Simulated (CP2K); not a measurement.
# BH2OF3 (SMILES [OH2+][B-](F)(F)F) at PM3

What is the vertical ionisation energy of BH2OF3 at PM3? 

Program for the calculation: CP2K 2026.2.

3 further runs of the same task are left out: 2 that didn't finish, 1 set aside as unsound or not needed.

**1. The system as given**

The species is BH2OF3 (7 atoms), meant as a singlet with charge 0. SMILES: `[OH2+][B-](F)(F)F`. The coordinates come from a GFN2-xTB relaxation.

Bond lengths: O1–B2 1.790 Å, B2–F3 1.328 Å, B2–F4 1.343 Å, B2–F5 1.328 Å, O1–H6 0.967 Å, O1–H7 0.967 Å. Angles: O1–B2–F3 101.9°, O1–B2–F4 99.7°, O1–B2–F5 101.9°, F3–B2–F4 115.6°, F3–B2–F5 117.8°, F4–B2–F5 115.6°, B2–O1–H6 105.2°, B2–O1–H7 105.1°, H6–O1–H7 109.9°.

**2. Energy and forces at PM3**

mol.inp reads:

```
&global
   project_name mol
   run_type ENERGY_FORCE
   print_level MEDIUM
&end

&force_eval
   method Quickstep
   &dft
      charge 0
      multiplicity 1
      &qs
         method PM3
         eps_default 1.0E-10
         &se
            &coulomb
               cutoff [angstrom] 50
               rc_range [angstrom] 0
            &end
            &exchange
               cutoff [angstrom] 50
               rc_range [angstrom] 0
            &end
         &end
      &end
      &poisson
         periodic NONE
         poisson_solver ANALYTIC
      &end
      &scf
         scf_guess ATOMIC
         eps_scf 1.0E-07
         max_scf 100
         added_mos 2
         &diagonalization
            algorithm STANDARD
         &end
         &mixing
            method DIRECT_P_MIXING
            alpha 0.4
         &end
      &end
      &print
         &moments
            periodic F
            reference COM
            max_moment 1
         &end
         &mo ON
            energies T
            occupation_numbers T
            ndigits 6
            &each
               qs_scf 0
            &end
            add_last NUMERIC
         &end
         &hirshfeld OFF
         &end
      &end
   &end
   &subsys
      &cell
         abc [angstrom] 12.6 12.4 12.2
         periodic NONE
      &end
      &coord
         O     -0.640830     0.837220     0.192470
         B      0.618140    -0.409990    -0.056110
         F      1.121460    -0.538850     1.166310
         F     -0.150340    -1.427490    -0.477110
         F      1.382050     0.154330    -0.984750
         H     -1.258980     0.449410     0.826840
         H     -1.071500     0.935380    -0.667650
      &end
      &topology
         &center_coordinates
         &end
      &end
   &end
   &print
      &forces ON
      &end
   &end
&end
```

Run with:

```bash
OMP_NUM_THREADS=1 cp2k.psmp -i mol.inp > mol.out 2>&1
```

The program printed:

```text
CP2K| version string:                                       CP2K version 2026.2
[...]
 GLOBAL| Method name                                                        CP2K
[...]
 GLOBAL| Run type                                                   ENERGY_FORCE
[...]
                             - Atoms:                                          7
[...]
                             - Spherical basis functions:                     22
[...]
 Number of electrons:                                                         32
[...]
     1 P_Mix/Diag. 0.40E+00    0.0     0.70681640       -58.2800300071 -5.83E+01
[...]
    18 DIIS/Diag.  0.20E-07    0.0     0.00000004       -62.8367133287 -9.24E-14
  *** SCF run converged in    18 steps ***
  Core-core repulsion energy [eV]:                           2451.75567687958028
  Core Hamiltonian energy [eV]:                             -2962.68372454235350
  Two-electron integral energy [eV]:                        -2397.89175801868350
  Electronic energy [eV]:                                   -4161.62960355169525
  Total energy [eV]:                                        -1709.87392667211475
  Atomic reference energy [eV]:                              1695.59357581151062
  Heat of formation [kcal/mol]:                              -329.31274016864745
[...]
 SE_DIPOLE| Moment [Debye]          3.81380838      -1.74251635      -0.09010154
 SE_DIPOLE| Derivative [a.u.]       0.00000000       0.00000000       0.00000000
 ENERGY| Total FORCE_EVAL ( QS ) energy [hartree]            -62.836713328717366
 FORCES| Atomic forces [hartree/bohr]
 FORCES|   Atom     x               y               z               |f|
 FORCES|      1  2.47903005E-03 -1.42836552E-02 -4.34215542E-03   1.51334963E-02
 FORCES|      2 -2.02911860E-02  1.16775470E-02  1.31095466E-03   2.34481542E-02
 FORCES|      3  7.24922409E-03 -1.05643930E-03  1.76541230E-02   1.91137482E-02
 FORCES|      4 -7.21301545E-03 -9.99892133E-03 -4.09953474E-03   1.29927751E-02
 FORCES|      5  1.09793228E-02  8.79498187E-03 -1.29549860E-02   1.91240397E-02
 FORCES|      6  4.46162594E-03  5.13285414E-03 -7.10671206E-03   9.83654685E-03
 FORCES|      7  2.33499861E-03 -2.66367119E-04  9.53831056E-03   9.82357055E-03
 FORCES| Sum    -1.11022302E-16  2.28983499E-16  2.42861287E-16
 FORCES| Total atomic force                                       3.51768388E-16
[...]
```

Wall time 0.9 s (1 thread of Intel Xeon 6975P-C (Granite Rapids), shared host); peak memory 0.18 GiB.

**3. The doublet cation at the same level**

run.inp reads:

```
&GLOBAL
  PROJECT_NAME run
  RUN_TYPE ENERGY_FORCE
  PRINT_LEVEL MEDIUM
&END GLOBAL

&FORCE_EVAL
  METHOD QS
  &DFT
    CHARGE 1
    MULTIPLICITY 2
    UNRESTRICTED_KOHN_SHAM T
    &QS
      METHOD PM3
      EPS_DEFAULT 1.0E-10
      &SE
        &COULOMB
          CUTOFF [angstrom] 50
          RC_RANGE [angstrom] 0
        &END COULOMB
        &EXCHANGE
          CUTOFF [angstrom] 50
          RC_RANGE [angstrom] 0
        &END EXCHANGE
      &END SE
    &END QS
    # isolated system
    &POISSON
      PERIODIC NONE
      POISSON_SOLVER ANALYTIC
    &END POISSON
    &SCF
      SCF_GUESS ATOMIC
      EPS_SCF 1.0E-07
      MAX_SCF 150
      ADDED_MOS 2
      &DIAGONALIZATION
        ALGORITHM STANDARD
      &END DIAGONALIZATION
      &MIXING
        METHOD DIRECT_P_MIXING
        ALPHA 0.4
      &END MIXING
    &END SCF
    &PRINT
      &MOMENTS
        PERIODIC F
        REFERENCE COM
        MAX_MOMENT 1
      &END MOMENTS
      &MO ON
        ENERGIES T
        OCCUPATION_NUMBERS T
        NDIGITS 6
        &EACH
          QS_SCF 0
        &END EACH
        ADD_LAST NUMERIC
      &END MO
      &HIRSHFELD OFF
      &END HIRSHFELD
    &END PRINT
  &END DFT
  # atoms, cell and kinds
  &SUBSYS
    # vacuum box
    &CELL
      ABC 12.6 12.4 12.2
      PERIODIC NONE
    &END CELL
    &COORD
      O     -0.640830     0.837220     0.192470
      B      0.618140    -0.409990    -0.056110
      F      1.121460    -0.538850     1.166310
      F     -0.150340    -1.427490    -0.477110
      F      1.382050     0.154330    -0.984750
      H     -1.258980     0.449410     0.826840
      H     -1.071500     0.935380    -0.667650
    &END COORD
    &TOPOLOGY
      &CENTER_COORDINATES
      &END CENTER_COORDINATES
    &END TOPOLOGY
  &END SUBSYS
  &PRINT
    &FORCES ON
    &END FORCES
  &END PRINT
&END FORCE_EVAL
```

Run with:

```bash
OMP_NUM_THREADS=1 cp2k.psmp -i run.inp > run.out 2>&1
```

The program printed:

```text
CP2K| version string:                                       CP2K version 2026.2
[...]
 GLOBAL| Method name                                                        CP2K
[...]
 GLOBAL| Run type                                                   ENERGY_FORCE
[...]
                             - Atoms:                                          7
[...]
                             - Spherical basis functions:                     22
[...]
 Number of electrons:                                                         16
[...]
     1 P_Mix/Diag. 0.40E+00    0.0     0.63506796       -57.6736453896 -5.77E+01
[...]
    44 DIIS/Diag.  0.98E-07    0.0     0.00000010       -62.3190126047 -1.21E-13
  *** SCF run converged in    44 steps ***
  Core-core repulsion energy [eV]:                           2451.75567687958028
  Core Hamiltonian energy [eV]:                             -2890.77552812378690
  Two-electron integral energy [eV]:                        -2513.53344460963172
  Electronic energy [eV]:                                   -4147.54225042860253
  Total energy [eV]:                                        -1695.78657354902225
  Atomic reference energy [eV]:                              1695.59357581151062
  Heat of formation [kcal/mol]:                                -4.45063390995602
[...]
 SE_DIPOLE| Moment [Debye]          7.60137398      -4.87617717      -0.63722705
 SE_DIPOLE| Derivative [a.u.]       0.00000000       0.00000000       0.00000000
 ENERGY| Total FORCE_EVAL ( QS ) energy [hartree]            -62.319012604735413
 FORCES| Atomic forces [hartree/bohr]
 FORCES|   Atom     x               y               z               |f|
 FORCES|      1 -1.20662177E-02 -6.22542981E-03 -3.51797913E-03   1.40258961E-02
 FORCES|      2  5.64797224E-02 -3.84124948E-02 -5.41053845E-03   6.85182656E-02
 FORCES|      3 -7.57956171E-03  8.61737809E-03  6.23176776E-03   1.30592454E-02
 FORCES|      4 -1.91635935E-02  1.29057918E-02  1.82431765E-03   2.31760849E-02
 FORCES|      5 -6.63457416E-03  1.11779444E-02 -1.61630277E-03   1.30987194E-02
 FORCES|      6 -7.01204364E-03  2.04826299E-03  1.32828408E-02   1.51590896E-02
 FORCES|      7 -4.02373170E-03  9.88854730E-03 -1.07941059E-02   1.51817820E-02
 FORCES| Sum    -7.49400542E-16 -2.22044605E-16 -4.64905892E-16
 FORCES| Total atomic force                                       9.09418752E-16
[...]
```

It took 0.9 s on 1 thread of Intel Xeon 6975P-C (Granite Rapids), shared host; peak memory 0.19 GiB.

**4. What came out**

At PM3:

| quantity | value |
| --- | --- |
| singlet BH2OF3: total energy | -62.83671 Eh |
| singlet BH2OF3: dipole moment | 4.19 D |
| singlet BH2OF3: HOMO energy | -14.46 eV |
| singlet BH2OF3: LUMO energy | 0.22 eV |
| singlet BH2OF3: HOMO–LUMO gap | 14.67 eV |
| singlet BH2OF3: heat of formation at this unrelaxed shape | -329.3 kcal/mol |
| singlet BH2OF3: largest force on an atom | 1.206 eV/Å |
| doublet cation: total energy | -62.31901 Eh |
| doublet cation: HOMO energy (highest over α and β) | -20.93 eV |
| doublet cation: LUMO energy (lowest over α and β) | -13.73 eV |
| doublet cation: heat of formation at this unrelaxed shape | -4.5 kcal/mol |
| doublet cation: largest force on an atom | 3.523 eV/Å |
| vertical ionisation energy (to the doublet cation) | 14.087 eV |

Removing an electron at fixed nuclei costs 14.09 eV (1359 kJ/mol). The largest force (singlet BH2OF3) is 1.21 eV/Å: the shape isn't a stationary point for this species at this level.
